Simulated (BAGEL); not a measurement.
# A workflow on singlet [SiNH4O2]+

We compute a single-point energy (singlet [SiNH4O2]+, HF/def2-SV(P)), then a single-point energy (doublet SiNH4O2, NEVPT2(3,3)/def2-SV(P)), then the energy (doublet SiNH4O2, CASPT2(3,3)/def2-SV(P)) of H4NO2Si. 

The results are computed with BAGEL 1.2.2.

5 further runs of the same task are left out: 5 set aside as unsound or not needed.

## 1. Starting point

[SiNH4O2]+: 8 atoms, total charge +1, spin state singlet. As SMILES of the parent species, `N[Si](O)O`. The N1–H6 distance was set to 1.911 Å, away from the relaxed value. That shape belongs to the parent species and isn't relaxed for this state. At this shape a bond of the SMILES string is far longer than usual.

Bond lengths: N1–Si2 1.700 Å, Si2–O3 1.651 Å, Si2–O4 1.651 Å, N1–H5 1.006 Å, O3–H7 0.958 Å, O4–H8 0.958 Å. Angles: N1–Si2–O3 104.3°, N1–Si2–O4 104.3°, O3–Si2–O4 116.1°, Si2–N1–H5 120.9°, Si2–O3–H7 115.7°, Si2–O4–H8 115.7°.

## 2. A single-point energy at HF/def2-SV(P) (density fitting with svp-jkfit) (run 1)

File input.json:

```json
{ "bagel" : [

{
  "title" : "molecule",
  "basis" : "def2-sv_p_.json",
  "df_basis" : "svp-jkfit",
  "angstrom" : true,
  "geometry" : [
    { "atom" : "N", "xyz" : [    0.389048,    1.086638,    0.146220 ] },
    { "atom" : "Si", "xyz" : [    0.983048,   -0.423962,   -0.359080 ] },
    { "atom" : "O", "xyz" : [    2.528648,   -0.468662,    0.219520 ] },
    { "atom" : "O", "xyz" : [   -0.069452,   -1.515062,    0.294820 ] },
    { "atom" : "H", "xyz" : [    0.958248,    1.913638,    0.082020 ] },
    { "atom" : "H", "xyz" : [   -1.483600,    1.467400,    0.110500 ] },
    { "atom" : "H", "xyz" : [    3.137948,   -1.028362,   -0.263980 ] },
    { "atom" : "H", "xyz" : [   -0.142352,   -2.351362,   -0.167280 ] }
  ]
},
{
  "title" : "hf",
  "charge" : 1
},
{
  "title" : "print",
  "file" : "orbitals.molden",
  "orbitals" : true
}

]}
```

The basis set def2-SV(P) is read from a file made from the Basis Set Exchange's data (not shown).

Launch:

```bash
$ BAGEL_NUM_THREADS=1 BAGEL input.json > input.out
```

Output:

```text
* using 1 threads per process

  ===============================================================
  ===============================================================

  *** Geometry ***

  { "atom" : "N", "xyz" : [      0.735194,      2.053448,      0.276316 ] },
  { "atom" : "Si", "xyz" : [      1.857691,     -0.801172,     -0.678563 ] },
  { "atom" : "O", "xyz" : [      4.778452,     -0.885643,      0.414833 ] },
[... 4 lines of this table left out ...]
  { "atom" : "H", "xyz" : [     -0.269006,     -4.443430,     -0.316113 ] },

  Number of auxiliary basis functions:      431

  Since a DF basis is specified, we compute 2- and 3-index integrals:
    o Being stored without compression. Storage requirement is 0.016 GB

  Number of basis functions:       68
  Number of electrons      :       41

    * METHOD: MOLECULE                             0.12

  *** RHF ***

  === Nuclear Repulsion ===
   173.7730868174

      * DIIS with orbital gradients will be used.

  === RHF iteration (def2-sv_p_.json) ===
      0       -494.39260396          0.03114341           0.04
      1       -494.54863740          0.02544703           0.03
      2       -494.76147285          0.00252437           0.03
[... 18 lines of this table left out ...]
     21       -494.76494599          0.00000001           0.03
    * SCF iteration converged.

    * Permanent dipole moment:
           (    0.643547,     0.035110,     2.043805) a.u.

    * METHOD: HF                                   0.84

    * METHOD: PRINT                                0.01

  ===============================================================
```

Run time: 1.4 s. Hardware: 1 thread of Intel Xeon 6975P-C (Granite Rapids), shared host; peak memory 0.14 GiB.

## 3. Doublet neutral SiNH4O2: a single-point energy at NEVPT2(3,3)/def2-SV(P) (density fitting with svp-jkfit) (run 2)

File input.json:

```json
{ "bagel" : [

{
  "title" : "molecule",
  "basis" : "def2-sv_p_.json",
  "df_basis" : "svp-jkfit",
  "angstrom" : true,
  "geometry" : [
    { "atom" : "N", "xyz" : [       0.389048,       1.086638,       0.146220 ] },
    { "atom" : "Si", "xyz" : [       0.983048,      -0.423962,      -0.359080 ] },
    { "atom" : "O", "xyz" : [       2.528648,      -0.468662,       0.219520 ] },
    { "atom" : "O", "xyz" : [      -0.069452,      -1.515062,       0.294820 ] },
    { "atom" : "H", "xyz" : [       0.958248,       1.913638,       0.082020 ] },
    { "atom" : "H", "xyz" : [      -1.483600,       1.467400,       0.110500 ] },
    { "atom" : "H", "xyz" : [       3.137948,      -1.028362,      -0.263980 ] },
    { "atom" : "H", "xyz" : [      -0.142352,      -2.351362,      -0.167280 ] }
  ]
},

{ "title" : "hf", "charge" : 1 },

{ "title" : "casscf", "nstate" : 1, "nact" : 3, "nclosed" : 19, "nspin" : 1, "active" : [19, 21, 22], "maxiter" : 200, "natocc" : true },

{
  "title" : "nevpt2",
  "nstate" : 1,
  "nact" : 3,
  "nclosed" : 19,
  "nspin" : 1,
  "active" : [19, 21, 22],
  "maxiter" : 200,
  "natocc" : true,
  "ncore" : 8
},

{ "title" : "print", "file" : "orbitals.molden", "orbitals" : true }

]}
```

The basis set def2-SV(P) is read from a file made from the Basis Set Exchange's data (not shown).

Launch:

```bash
$ BAGEL_NUM_THREADS=1 BAGEL input.json > input.out
```

Output:

```text
* using 1 threads per process

  ===============================================================
  ===============================================================

  *** Geometry ***

  { "atom" : "N", "xyz" : [      0.735194,      2.053448,      0.276316 ] },
  { "atom" : "Si", "xyz" : [      1.857691,     -0.801172,     -0.678563 ] },
  { "atom" : "O", "xyz" : [      4.778452,     -0.885643,      0.414833 ] },
[... 4 lines of this table left out ...]
  { "atom" : "H", "xyz" : [     -0.269006,     -4.443430,     -0.316113 ] },

[... 23 lines left out ...]
    * SCF iteration converged.
[... 1 line left out ...]
    * Permanent dipole moment:
[... 28 lines left out ...]
    * Second-order optimization converged. *
[... 11 lines left out ...]
     * ci vector, state   0, <S^2> = 0.7500
[... 3 lines left out ...]
    * METHOD: CASSCF                               3.23

    * freezing 8 orbitals

  === DF-NEVPT2 calculation ===

    * 3-index integral transformation done
    * assembly done

      NEVPT2 correlation energy:   -0.5704050404      0.09

          (+0)     -0.4732584986
          (+0)'    -0.0188162045
          (+1)     -0.0246900438
          (+1)'    -0.0005796548
          (+2)     -0.0004311981
          (-1)     -0.0501382970
          (-1)'    -0.0005268994
          (-2)     -0.0019642443

      NEVPT2 total energy:       -495.6749072244

    * METHOD: NEVPT2                               0.15

    * METHOD: PRINT                                0.01

  ===============================================================
```

Run time: 5.1 s. Hardware: 1 thread of Intel Xeon 6975P-C (Granite Rapids), shared host; peak memory 0.14 GiB.

## 4. Doublet neutral SiNH4O2: the energy at CASPT2(3,3)/def2-SV(P) (density fitting with svp-jkfit) (run 3)

File caspt2.json:

```json
{ "bagel" : [

{
  "title" : "molecule",
  "basis" : "def2-sv_p_.json",
  "df_basis" : "svp-jkfit",
  "angstrom" : true,
  "geometry" : [
    { "atom" : "N", "xyz" : [    0.389048,    1.086638,    0.146220 ] },
    { "atom" : "Si", "xyz" : [    0.983048,   -0.423962,   -0.359080 ] },
    { "atom" : "O", "xyz" : [    2.528648,   -0.468662,    0.219520 ] },
    { "atom" : "O", "xyz" : [   -0.069452,   -1.515062,    0.294820 ] },
    { "atom" : "H", "xyz" : [    0.958248,    1.913638,    0.082020 ] },
    { "atom" : "H", "xyz" : [   -1.483600,    1.467400,    0.110500 ] },
    { "atom" : "H", "xyz" : [    3.137948,   -1.028362,   -0.263980 ] },
    { "atom" : "H", "xyz" : [   -0.142352,   -2.351362,   -0.167280 ] }
  ]
},
{ "title" : "hf", "charge" : 1 },
{ "title" : "casscf", "nstate" : 1, "nact" : 3, "nclosed" : 19, "nspin" : 1, "active" : [19, 21, 22], "maxiter" : 200, "natocc" : true },
{ "title" : "print", "file" : "orbitals.molden", "orbitals" : true },
{ "title" : "smith", "method" : "caspt2", "ms" : true, "xms" : true, "sssr" : true, "shift" : 0.2, "shift_imag" : true, "ncore" : 8 }

]}
```

The basis set def2-SV(P) is read from a file made from the Basis Set Exchange's data (not shown).

Launch:

```bash
$ BAGEL_NUM_THREADS=1 BAGEL caspt2.json > caspt2.out
```

Output:

```text
* using 1 threads per process

  ===============================================================
  ===============================================================

  *** Geometry ***

  { "atom" : "N", "xyz" : [      0.735194,      2.053448,      0.276316 ] },
  { "atom" : "Si", "xyz" : [      1.857691,     -0.801172,     -0.678563 ] },
  { "atom" : "O", "xyz" : [      4.778452,     -0.885643,      0.414833 ] },
[... 4 lines of this table left out ...]
  { "atom" : "H", "xyz" : [     -0.269006,     -4.443430,     -0.316113 ] },

[... 25 lines left out ...]
    * Permanent dipole moment:
[... 40 lines left out ...]
     * ci vector, state   0, <S^2> = 0.7500
[... 21 lines left out ...]
       #      aibj      arbs      arbi      airj      risj      airs      arst      rist         Etot      error   time
[... 8 lines left out ...]
      ------------------------------------------------------------------------------------------------------------------

    * CASPT2 energy : state  0     -495.6833735807
        w/o shift correction       -495.6808482346
        reference weight              0.8546764016

    * METHOD: SMITH                                0.58

  ===============================================================
```

Wall time 4.8 s (1 thread of Intel Xeon 6975P-C (Granite Rapids), shared host); peak memory 0.14 GiB.

## 5. What came out

| quantity | value |
| --- | --- |
| run 1, HF/def2-SV(P): total energy | -494.76495 Eh |
| run 1, HF/def2-SV(P): HOMO energy | -16.73 eV |
| run 1, HF/def2-SV(P): LUMO energy | -6.22 eV |
| run 1, HF/def2-SV(P): HOMO–LUMO gap | 10.51 eV |
| doublet neutral SiNH4O2, run 2: total energy | -495.67491 Eh |
| doublet neutral SiNH4O2, run 3: total energy | -495.68337 Eh |
